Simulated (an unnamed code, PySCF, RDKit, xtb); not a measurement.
# GaNH2Cl2: which of the isomers drawn lies lowest?

Which of a sample of isomers of GaNH2Cl2 is the most stable in the gas at 298.15 K, and what are its properties? The sample is small against all isomers, and the most stable one of this formula need not be in it.

Plan: many cheap relaxations first (GFN2-xTB), then density-functional screening, relaxation at PBE0-D4/def2-SVP, vibrations and a final energy. The numbers are computed, not measured.

### Step 1. Possible bonding patterns

Isomers were drawn by moving bonds and hydrogen atoms under normal valences; this is a sample, not all of them. O–O, O–halogen and N–halogen bonds and N–N–N chains are not drawn. That gives 1 candidate.

```csv
label,SMILES,spin
c693,[NH2][Ga]([Cl])[Cl],singlet
```

Candidates are built by distance geometry, with a force field where one applies, in up to four conformers (letters a to d).

### Step 2. First filter: tight binding

All 3 starts are relaxed the same way. One of them, c693b (drawn by moving bonds, embedded by distance geometry), in full:

The input, start.xyz:

```xyz
6
c693b
Cl     0.397101    -1.903259    -2.026630
Cl    -2.267575     0.246599    -0.744156
Ga    -1.524953    -2.028361    -0.770088
N     -1.898347    -3.590244     0.058134
H     -1.071151    -3.801511     0.677210
H     -2.696522    -4.151596     0.324003
```

On the command line:

```console
$ xtb start.xyz --gfn 2 --opt
```

The program printed, cut to the lines that bear on the results:

```text
* xtb version 6.7.1
[...]
          :  # basis functions                  36          :
[...]
          :  # electrons                        24          :
[...]
          :  Hamiltonian                  GFN2-xTB          :
[...]
          :  net charge                          0          :
          :  unpaired electrons                  0          :
[...]
   *** convergence criteria satisfied after 14 iterations ***
[...]
   *** GEOMETRY OPTIMIZATION CONVERGED AFTER 25 ITERATIONS ***
[...]
   *** convergence criteria satisfied after 3 iterations ***
[...]
         ::                     SUMMARY                     ::
         :::::::::::::::::::::::::::::::::::::::::::::::::::::
         :: total energy             -14.372137158155 Eh    ::
         :: gradient norm              0.000637792805 Eh/a0 ::
         :: HOMO-LUMO gap              3.714465697683 eV    ::
         ::.................................................::
         :: SCC energy               -14.424158906618 Eh    ::
         :: -> isotropic ES            0.024421897599 Eh    ::
         :: -> anisotropic ES         -0.000738720146 Eh    ::
         :: -> anisotropic XC          0.001886277967 Eh    ::
         :: -> dispersion             -0.003993055711 Eh    ::
         :: repulsion energy           0.052021748464 Eh    ::
         :: add. restraining           0.000000000000 Eh    ::
         :: total charge               0.000000000000 e     ::
         :::::::::::::::::::::::::::::::::::::::::::::::::::::
[...]
        12        2.0000           -0.4183780             -11.3846 (HOMO)
        13                         -0.2818739              -7.6702 (LUMO)
[...]
     #   Z          covCN         q      C6AA      α(0)
     1  17 Cl       0.793    -0.033   100.087    15.304
     2  17 Cl       0.793    -0.033   100.085    15.304
     3  31 Ga       2.395    -0.014   219.172    33.200
     4   7 N        2.527    -0.319    28.244     7.893
     5   1 H        0.861     0.200     1.106     1.647
     6   1 H        0.861     0.200     1.106     1.647
[...]
     #   Z sym  total        # sym  WBO       # sym  WBO       # sym  WBO
 ---------------------------------------------------------------------------
     1  17 Cl   1.583 --     3 Ga   1.303     2 Cl   0.137     4 N    0.135
     2  17 Cl   1.583 --     3 Ga   1.303     1 Cl   0.137     4 N    0.135
     3  31 Ga   3.909 --     2 Cl   1.303     1 Cl   1.303     4 N    1.210
     4   7 N    3.294 --     3 Ga   1.210     6 H    0.907     5 H    0.907
                             1 Cl   0.135     2 Cl   0.135
     5   1 H    0.960 --     4 N    0.907
     6   1 H    0.960 --     4 N    0.907
 ---------------------------------------------------------------------------
[...]
molecular dipole:
                 x           y           z       tot (Debye)
 q only:       -0.133      -0.643       0.497
   full:       -0.052      -0.559       0.554       2.005
molecular quadrupole (traceless):
[...]
          | TOTAL ENERGY              -14.372137158155 Eh   |
          | GRADIENT NORM               0.000637792805 Eh/α |
          | HOMO-LUMO GAP               3.714465697683 eV   |
           -------------------------------------------------
[...]
```

### Step 3. What the search left

3 of the 3 relaxations converged; 2 ended on a minimum already found. 1 distinct structure remains:

```csv
label,start,SMILES after,spin,energy (kcal/mol)
c693b,drawn,[NH2][Ga]([Cl])[Cl],singlet,0.0
```

### Step 4. Single points on the low minima

A choice of the minima (the low ones first, few conformers of a pattern, up to a cap) and the lowest that fell apart get a single point at r2SCAN-D4/def2-SVP on the tight-binding geometry, and one at HF/STO-3G for comparison. The lowest singlets are also tried as triplets at the same geometry (label ending in t). The first, c693b:

The input, input.yaml:

```yaml
crystal:
  periodic: [false, false, false]
  atoms:
    - {symbol: Cl, position_ang: [0.389013, -1.919891, -1.971067]}
    - {symbol: Cl, position_ang: [-2.457426, -0.190279, -0.499777]}
    - {symbol: Ga, position_ang: [-1.305212, -1.900105, -0.766366]}
    - {symbol: "N", position_ang: [-1.887729, -3.479982, -0.035342]}
    - {symbol: H, position_ang: [-1.252644, -4.264361, 0.057830]}
    - {symbol: H, position_ang: [-2.547449, -3.473753, 0.733196]}
basis:
  gaussian:
    orbitals: def2-SVP
total_charge: 0
hamiltonian:
  xc: r2scan
  dispersion: d4
scf:
  lower_state_search: "off"
output:
  orbitals: {seedname: orbitals}
```

On the command line:

```console
$ dft run input.yaml --threads 2 --pin off --max-ram 5220MiB --events-out events.jsonl --progress --plain --runs-dir runs
```

The program printed, cut to the lines that bear on the results:

```text
Warning: RAYON_NUM_THREADS=2 ignored (pool sized by the plan → 2); use --threads N
Functional definition: r2SCAN
  name "r2SCAN"
[...]
1033 factors; their error is unknown
[...]
mean field -78931.34969500 eV, -2900.6735997010 hartree, gradient 4.2e-6 eV, S^2 0.000000; 0 other end points of the search recorded, 0 dependent functions left out
reference -78931.34970493 eV, -2900.6736000656 hartree; 37, 37 occupied and 55, 55 virtual orbitals, 1033 factors
Total energy: -78931.38627481 eV, -2900.6749439841 hartree
Checks for a lower state left out: stability, starts, cluster_reference, orbital_swaps, neighbouring_geometries, increment
```

Wall time 0.99 s (2 threads of Intel Xeon 6975P-C (Granite Rapids), shared host).

Relative energies in kcal/mol, each column from its lowest structure that stays in one piece:

```csv
label,SMILES,spin,GFN2-xTB,HF/STO-3G,r2SCAN-D4/def2-SVP
c693b,[NH2][Ga]([Cl])[Cl],singlet,0.0,0.0,0.0
c693bt,[NH2][Ga]([Cl])[Cl],triplet,–,–,117.5
```

### Step 5. Relaxing the best candidates

2 candidates are relaxed at PBE0-D4/def2-SVP (chosen among the lowest in one piece, with other spins of them). The first, c693b:

input.yaml: that of step 4 with these lines changed.

```diff
@@ -1 +1,3 @@
+basis:
+  gaussian: {orbitals: def2-SVP}
 crystal:
@@ -9,12 +11,5 @@
     - {symbol: H, position_ang: [-2.547449, -3.473753, 0.733196]}
-basis:
-  gaussian:
-    orbitals: def2-SVP
 total_charge: 0
-hamiltonian:
-  xc: r2scan
-  dispersion: d4
-scf:
-  lower_state_search: "off"
-output:
-  orbitals: {seedname: orbitals}
+hamiltonian: {xc: pbe0, dispersion: d4}
+scf: {lower_state_search: off}
+relax: {f_tol: 0.003}
```

On the command line:

```console
$ dft run input.yaml --threads 2 --pin off --max-ram 5220MiB --events-out events.jsonl --progress --plain --runs-dir runs
```

The program printed, cut to the lines that bear on the results:

```text
Warning: RAYON_NUM_THREADS=2 ignored (pool sized by the plan → 2); use --threads N
[...]
Functional definition: PBE0
  name "PBE0"
[...]
940 factors; integrals over basis functions are off by at most 2.7e-4 eV
[...]
mean field -78917.06233403 eV, -2900.1485488694 hartree, gradient 2.4e-6 eV, S^2 0.000000; 0 other end points of the search recorded, 0 dependent functions left out
[...]
reference -78917.06236018 eV, -2900.1485498306 hartree; 37, 37 occupied and 55, 55 virtual orbitals, 940 factors
relax step   1: F+E_penalty+E_count = -78917.20010987 eV  Δ(F+E_penalty+E_count) = +0.000e0 eV  max|allowed force component| = 1.671e0 eV/Å  Δτ_max = 0.0000 Å  (15 SCF iters, accepted)
[...]
relax step   3: F+E_penalty+E_count = -78917.28239721 eV  Δ(F+E_penalty+E_count) = -7.706e-3 eV  max|allowed force component| = 1.104e-1 eV/Å  Δτ_max = 0.0176 Å  (20 SCF iters, accepted)
[...]
relax step   9: F+E_penalty+E_count = -78917.28826147 eV  Δ(F+E_penalty+E_count) = -6.676e-6 eV  max|allowed force component| = 1.269e-3 eV/Å  Δτ_max = 0.0062 Å  (14 SCF iters, accepted)
Total energy: -78917.28828758 eV, -2900.1568525093 hartree
Atom 0 at     0.405619    -1.895133    -2.007092 Å, force     0.000260     0.000197     0.000372 eV/Å
Atom 1 at    -2.463293    -0.149851    -0.519882 Å, force    -0.000310    -0.000103    -0.000504 eV/Å
Atom 2 at    -1.318919    -1.935378    -0.751771 Å, force     0.000039     0.000054    -0.000099 eV/Å
Atom 3 at    -1.797552    -3.438910     0.089329 Å, force     0.000743    -0.000166     0.000595 eV/Å
Atom 4 at    -1.281673    -4.305905     0.013198 Å, force    -0.000813    -0.000281    -0.001269 eV/Å
Atom 5 at    -2.605629    -3.503192     0.694692 Å, force     0.000080     0.000300     0.000905 eV/Å
Dipole moment:    -0.156622    -0.496587     0.280646 e Å
Checks for a lower state left out: stability, starts, cluster_reference, orbital_swaps, neighbouring_geometries, increment
```

It took 11 s on 2 threads of Intel Xeon 6975P-C (Granite Rapids), shared host.

Energy change by step (eV): 0.0000, -0.0746, -0.0823, -0.0728, -0.0862, -0.0879, -0.0875, -0.0881, -0.0882.

After the run. Bond lengths: Cl1–Ga3 2.133 Å, Cl2–Ga3 2.133 Å, Ga3–N4 1.788 Å, N4–H5 1.012 Å, N4–H6 1.012 Å. Angles: Cl1–Ga3–Cl2 118.8°, Cl1–Ga3–N4 120.6°, Cl2–Ga3–N4 120.6°, Ga3–N4–H5 123.3°, Ga3–N4–H6 123.3°, H5–N4–H6 113.4°.

### Step 6. After refinement

```csv
label,spin,r2SCAN-D4/def2-SVP (kcal/mol),"PBE0-D4/def2-SVP, relaxed (kcal/mol)",time
c693b,singlet,0.0,0.0,11 s
c693bt,triplet,117.5,64.1,53 s
```

c693b: Bond lengths: Cl1–Ga3 2.133 Å, Cl2–Ga3 2.133 Å, Ga3–N4 1.788 Å, N4–H5 1.012 Å, N4–H6 1.012 Å. Angles: Cl1–Ga3–Cl2 118.8°, Cl1–Ga3–N4 120.6°, Cl2–Ga3–N4 120.6°, Ga3–N4–H5 123.3°, Ga3–N4–H6 123.3°, H5–N4–H6 113.4°.

c693bt: Bond lengths: Cl1–Ga3 2.189 Å, Cl2–Ga3 2.271 Å, Ga3–N4 2.043 Å, N4–H5 1.026 Å, N4–H6 1.024 Å. Angles: Cl1–Ga3–Cl2 112.6°, Cl1–Ga3–N4 103.0°, Cl2–Ga3–N4 76.7°, Ga3–N4–H5 118.6°, Ga3–N4–H6 122.6°, H5–N4–H6 109.6°.

### Step 7. Are they minima? Harmonic frequencies

The lowest few in one piece go on as finalists. Harmonic vibrations at PBE0-D4/def2-SVP test each finalist and give the zero-point energy and the thermal terms. The first, c693b:

The input, input.yaml:

```yaml
crystal:
  periodic: [false, false, false]
  atoms:
    - {symbol: Cl, position_ang: [0.405619, -1.895133, -2.007092]}
    - {symbol: Cl, position_ang: [-2.463293, -0.149851, -0.519882]}
    - {symbol: Ga, position_ang: [-1.318919, -1.935378, -0.751771]}
    - {symbol: "N", position_ang: [-1.797552, -3.438910, 0.089329]}
    - {symbol: H, position_ang: [-1.281673, -4.305905, 0.013198]}
    - {symbol: H, position_ang: [-2.605629, -3.503192, 0.694692]}
basis:
  gaussian:
    orbitals: def2-SVP
hamiltonian:
  xc: {name: PBE0}
  dispersion: d4
scf:
  lower_state_search: off
phonons: {}
```

On the command line:

```console
$ dft run input.yaml --threads 2 --pin off --max-ram 5220MiB --events-out events.jsonl --progress --plain --runs-dir runs
```

The program printed, cut to the lines that bear on the results:

```text
Warning: RAYON_NUM_THREADS=2 ignored (pool sized by the plan → 2); use --threads N
Functional definition: PBE0
  name "PBE0"
[...]
938 factors; integrals over basis functions are off by at most 3.6e-4 eV
[...]
mean field -78917.15163197 eV, -2900.1518305084 hartree, gradient 1.5e-6 eV, S^2 0.000000; 0 other end points of the search recorded, 0 dependent functions left out
[...]
reference -78917.15165808 eV, -2900.1518314678 hartree; 37, 37 occupied and 55, 55 virtual orbitals, 938 factors
[...]
938 factors; integrals over basis functions are off by at most 3.6e-4 eV
mean field -78917.15163946 eV, -2900.1518307834 hartree, gradient 1.3e-6 eV, S^2 0.000000; 0 other end points of the search recorded, 0 dependent functions left out
[...]
reference -78917.15166557 eV, -2900.1518317430 hartree; 37, 37 occupied and 55, 55 virtual orbitals, 938 factors
[...]
938 factors; integrals over basis functions are off by at most 3.6e-4 eV
[...]
reference -78917.15159237 eV, -2900.1518290529 hartree; 37, 37 occupied and 55, 55 virtual orbitals, 938 factors
Total energy: -78917.28828058 eV, -2900.1568522522 hartree
Atom 0 at     0.405619    -1.895133    -2.007092 Å, force     0.000270     0.000196     0.000369 eV/Å
Atom 1 at    -2.463293    -0.149851    -0.519882 Å, force    -0.000317    -0.000091    -0.000499 eV/Å
Atom 2 at    -1.318919    -1.935378    -0.751771 Å, force     0.000034     0.000035    -0.000103 eV/Å
Atom 3 at    -1.797552    -3.438910     0.089329 Å, force     0.000742    -0.000151     0.000597 eV/Å
Atom 4 at    -1.281673    -4.305905     0.013198 Å, force    -0.000805    -0.000291    -0.001271 eV/Å
Atom 5 at    -2.605629    -3.503192     0.694692 Å, force     0.000077     0.000301     0.000907 eV/Å
Dipole moment:    -0.156623    -0.496586     0.280646 e Å
Vibrations: 124.86 126.42 149.12 201.27 377.45 402.84 460.18 737.07 757.78 1504.71 3632.38 3750.40 cm⁻¹, zero-point energy 0.757821 eV
Checks for a lower state left out: stability, starts, cluster_reference, orbital_swaps, neighbouring_geometries, increment
```

Wall time 31 s (2 threads of Intel Xeon 6975P-C (Granite Rapids), shared host).

### Step 8. Zero-point energy and free-energy terms

At 298.15 K and 1 atm, ideal gas, rigid rotor and harmonic oscillator:

```csv
label,SMILES,spin,point group,lowest mode (cm⁻¹),zero-point (kcal/mol),G − E (kcal/mol)
c693b,[NH2][Ga]([Cl])[Cl],singlet,C2v,125,17.5,-2.2
c693bt,[NH2][Ga]([Cl])[Cl],triplet,C1,106,16.6,-4.5
```

Chiral structures get −RT ln 2 for their mirror image.

### Step 9. The final energy

Each finalist gets a single point at CCSD(T)/def2-SVP + MP2/def2-TZVPP - MP2/def2-SVP.

c693b, CCSD(T)/def2-SVP:

The input, input.yaml:

```yaml
crystal:
  periodic: [false, false, false]
  atoms:
    - symbol: Cl
      position_ang: [0.405619, -1.895133, -2.007092]
    - symbol: Cl
      position_ang: [-2.463293, -0.149851, -0.519882]
    - symbol: Ga
      position_ang: [-1.318919, -1.935378, -0.751771]
    - symbol: "N"
      position_ang: [-1.797552, -3.438910, 0.089329]
    - symbol: H
      position_ang: [-1.281673, -4.305905, 0.013198]
    - symbol: H
      position_ang: [-2.605629, -3.503192, 0.694692]
basis:
  gaussian: {orbitals: def2-SVP}
correlation: {method: ccsd_t, frozen_orbitals: {Cl: 5, Ga: 9, "N": 1, H: 0}}
```

On the command line:

```console
$ dft run input.yaml --threads 2 --pin off --max-ram 5220MiB --events-out events.jsonl --progress --plain --runs-dir runs
```

The program printed, cut to the lines that bear on the results:

```text
Warning: RAYON_NUM_THREADS=2 ignored (pool sized by the plan → 2); use --threads N
Functional definition: HF
  name "HF"
[...]
883 factors; integrals over basis functions are off by at most 1.2e-3 eV
[...]
mean field -78843.11760213 eV, -2897.4311300938 hartree, gradient 2.7e-6 eV, S^2 0.000000; 0 other end points of the search recorded, 0 dependent functions left out
20 core orbitals not correlated: weight in the atoms' cores, before any rotation towards them, 1.000 or more for the frozen orbitals, at most 0.000 for the correlated occupied ones
reference -78843.11760213 eV, -2897.4311300938 hartree; 17, 17 occupied and 55, 55 virtual orbitals, 883 factors
second order -17.44803157 eV of doubles, -0.00000000 eV of singles
cycle   1  -17.53048398 eV  change   -8.2e-2 eV  update   9.5e-2
[...]
cycle   9  -18.04537261 eV  change   -7.9e-6 eV  update   1.5e-5
perturbative correction -0.47796151 eV, -0.0175647615 hartree
Total energy: -78861.64093625 eV, -2898.1118500672 hartree
```

Wall time 2.8 s (2 threads of Intel Xeon 6975P-C (Granite Rapids), shared host).

### Step 10. c693b at MP2/def2-TZVPP

The input, input.yaml:

```yaml
crystal:
  periodic: [false, false, false]
  atoms:
    - {symbol: Cl, position_ang: [0.405619, -1.895133, -2.007092]}
    - {symbol: Cl, position_ang: [-2.463293, -0.149851, -0.519882]}
    - {symbol: Ga, position_ang: [-1.318919, -1.935378, -0.751771]}
    - {symbol: "N", position_ang: [-1.797552, -3.438910, 0.089329]}
    - {symbol: H, position_ang: [-1.281673, -4.305905, 0.013198]}
    - {symbol: H, position_ang: [-2.605629, -3.503192, 0.694692]}
basis:
  gaussian: {orbitals: def2-TZVPP}
correlation: {method: mp2, frozen_orbitals: {Cl: 5, Ga: 9, "N": 1, H: 0}}
```

On the command line:

```console
$ dft run input.yaml --threads 2 --pin off --max-ram 5220MiB --events-out events.jsonl --progress --plain --runs-dir runs
```

The program printed:

```text
Warning: RAYON_NUM_THREADS=2 ignored (pool sized by the plan → 2); use --threads N
Functional definition: HF
  name "HF"
  exchange = exact_x
  correlation = 0
1170 factors; integrals over basis functions are off by at most 9.5e-4 eV
mean field evaluation 1: about -78857.3714 eV, gradient 3.7e1 eV
mean field evaluation 2: about -78857.4728 eV, gradient 3.7e1 eV
mean field evaluation 4: about -78860.3167 eV, gradient 3.1e0 eV
mean field evaluation 8: about -78860.3508 eV, gradient 2.5e-1 eV
mean field -78860.35110014 eV, -2898.0644494644 hartree, gradient 2.5e-6 eV, S^2 0.000000; 0 other end points of the search recorded, 0 dependent functions left out
20 core orbitals not correlated: weight in the atoms' cores, before any rotation towards them, 1.000 or more for the frozen orbitals, at most 0.000 for the correlated occupied ones
reference -78860.35110014 eV, -2898.0644494644 hartree; 17, 17 occupied and 154, 154 virtual orbitals, 1170 factors
second order -21.96987494 eV of doubles, -0.00000000 eV of singles
Total energy: -78882.32097508 eV, -2898.8718274767 hartree
```

Run time: 2.3 s. Hardware: 2 threads of Intel Xeon 6975P-C (Granite Rapids), shared host.

### Step 11. c693bt at CCSD(T)/def2-SVP

The input, input.yaml:

```yaml
crystal:
  periodic: [false, false, false]
  atoms:
    - {symbol: Cl, position_ang: [0.512455, -2.105996, -1.989368]}
    - {symbol: Cl, position_ang: [-2.820188, -1.034341, -0.756191]}
    - {symbol: Ga, position_ang: [-0.675469, -1.566645, -0.232110]}
    - {symbol: "N", position_ang: [-1.699418, -3.287026, 0.174013]}
    - {symbol: H, position_ang: [-1.994566, -3.879107, -0.609699]}
    - {symbol: H, position_ang: [-2.384261, -3.355256, 0.931829]}
basis:
  gaussian:
    orbitals: def2-SVP
magnetization:
  spin_polarized: true
  initial_magnetization: 2
correlation:
  method: ccsd_t
  frozen_orbitals: {Cl: 5, Ga: 9, "N": 1, H: 0}
scf:
  omitted_lower_state_checks: [cluster_reference]
```

On the command line:

```console
$ dft run input.yaml --threads 2 --pin off --max-ram 5220MiB --events-out events.jsonl --progress --plain --runs-dir runs
```

The program printed, cut to the lines that bear on the results:

```text
Warning: RAYON_NUM_THREADS=2 ignored (pool sized by the plan → 2); use --threads N
Functional definition: HF
  name "HF"
[...]
884 factors; integrals over basis functions are off by at most 8.5e-4 eV
[...]
mean field -78840.91396462 eV, -2897.3501479089 hartree, gradient 4.2e-6 eV, S^2 2.015953; 0 other end points of the search recorded, 0 dependent functions left out
20 core orbitals not correlated: weight in the atoms' cores, before any rotation towards them, 1.000 or more for the frozen orbitals, at most 0.000 for the correlated occupied ones
reference -78840.91396462 eV, -2897.3501479089 hartree; 18, 16 occupied and 54, 56 virtual orbitals, 884 factors
second order -16.30706328 eV of doubles, -0.00000000 eV of singles
cycle   1  -16.61615757 eV  change   -3.1e-1 eV  update   1.0e-1
[...]
cycle  13  -17.20114497 eV  change   -3.4e-6 eV  update   2.7e-5
perturbative correction -0.46250941 eV, -0.0169969073 hartree
Total energy: -78858.57761900 eV, -2897.9992752346 hartree
Checks for a lower state left out: cluster_reference
```

Wall time 11 s (2 threads of Intel Xeon 6975P-C (Granite Rapids), shared host); peak memory 0.58 GiB.

### Step 12. Putting it together

Energies in kcal/mol from c693b; G adds the thermal terms to the CCSD(T)/def2-SVP + MP2/def2-TZVPP - MP2/def2-SVP energy. The columns left of the relaxed level are at the tight-binding geometries.

```csv
label,SMILES,spin,r2SCAN-D4/def2-SVP,PBE0-D4/def2-SVP,HF/def2-SVP,MP2/def2-SVP,CCSD(T)/def2-SVP + MP2/def2-TZVPP - MP2/def2-SVP,G,share at equilibrium,T1
c693b,[NH2][Ga]([Cl])[Cl],singlet,0.0,0.0,0.0,0.0,0.0,0.0,100.0 %,0.012
c693bt,[NH2][Ga]([Cl])[Cl],triplet,117.5,64.1,50.8,77.1,72.8,70.5,< 0.1 %,0.020
```

Lowest found: c693b, `[NH2][Ga]([Cl])[Cl]`, a singlet of point group C2v. Bond lengths: Cl1–Ga3 2.133 Å, Cl2–Ga3 2.133 Å, Ga3–N4 1.788 Å, N4–H5 1.012 Å, N4–H6 1.012 Å. Angles: Cl1–Ga3–Cl2 118.8°, Cl1–Ga3–N4 120.6°, Cl2–Ga3–N4 120.6°, Ga3–N4–H5 123.3°, Ga3–N4–H6 123.3°, H5–N4–H6 113.4°.

```xyz
6

Cl    0.4056   -1.8951   -2.0071
Cl   -2.4633   -0.1499   -0.5199
Ga   -1.3189   -1.9354   -0.7518
N    -1.7976   -3.4389    0.0893
H    -1.2817   -4.3059    0.0132
H    -2.6056   -3.5032    0.6947
```

(Part 1 of 2 ends here.)
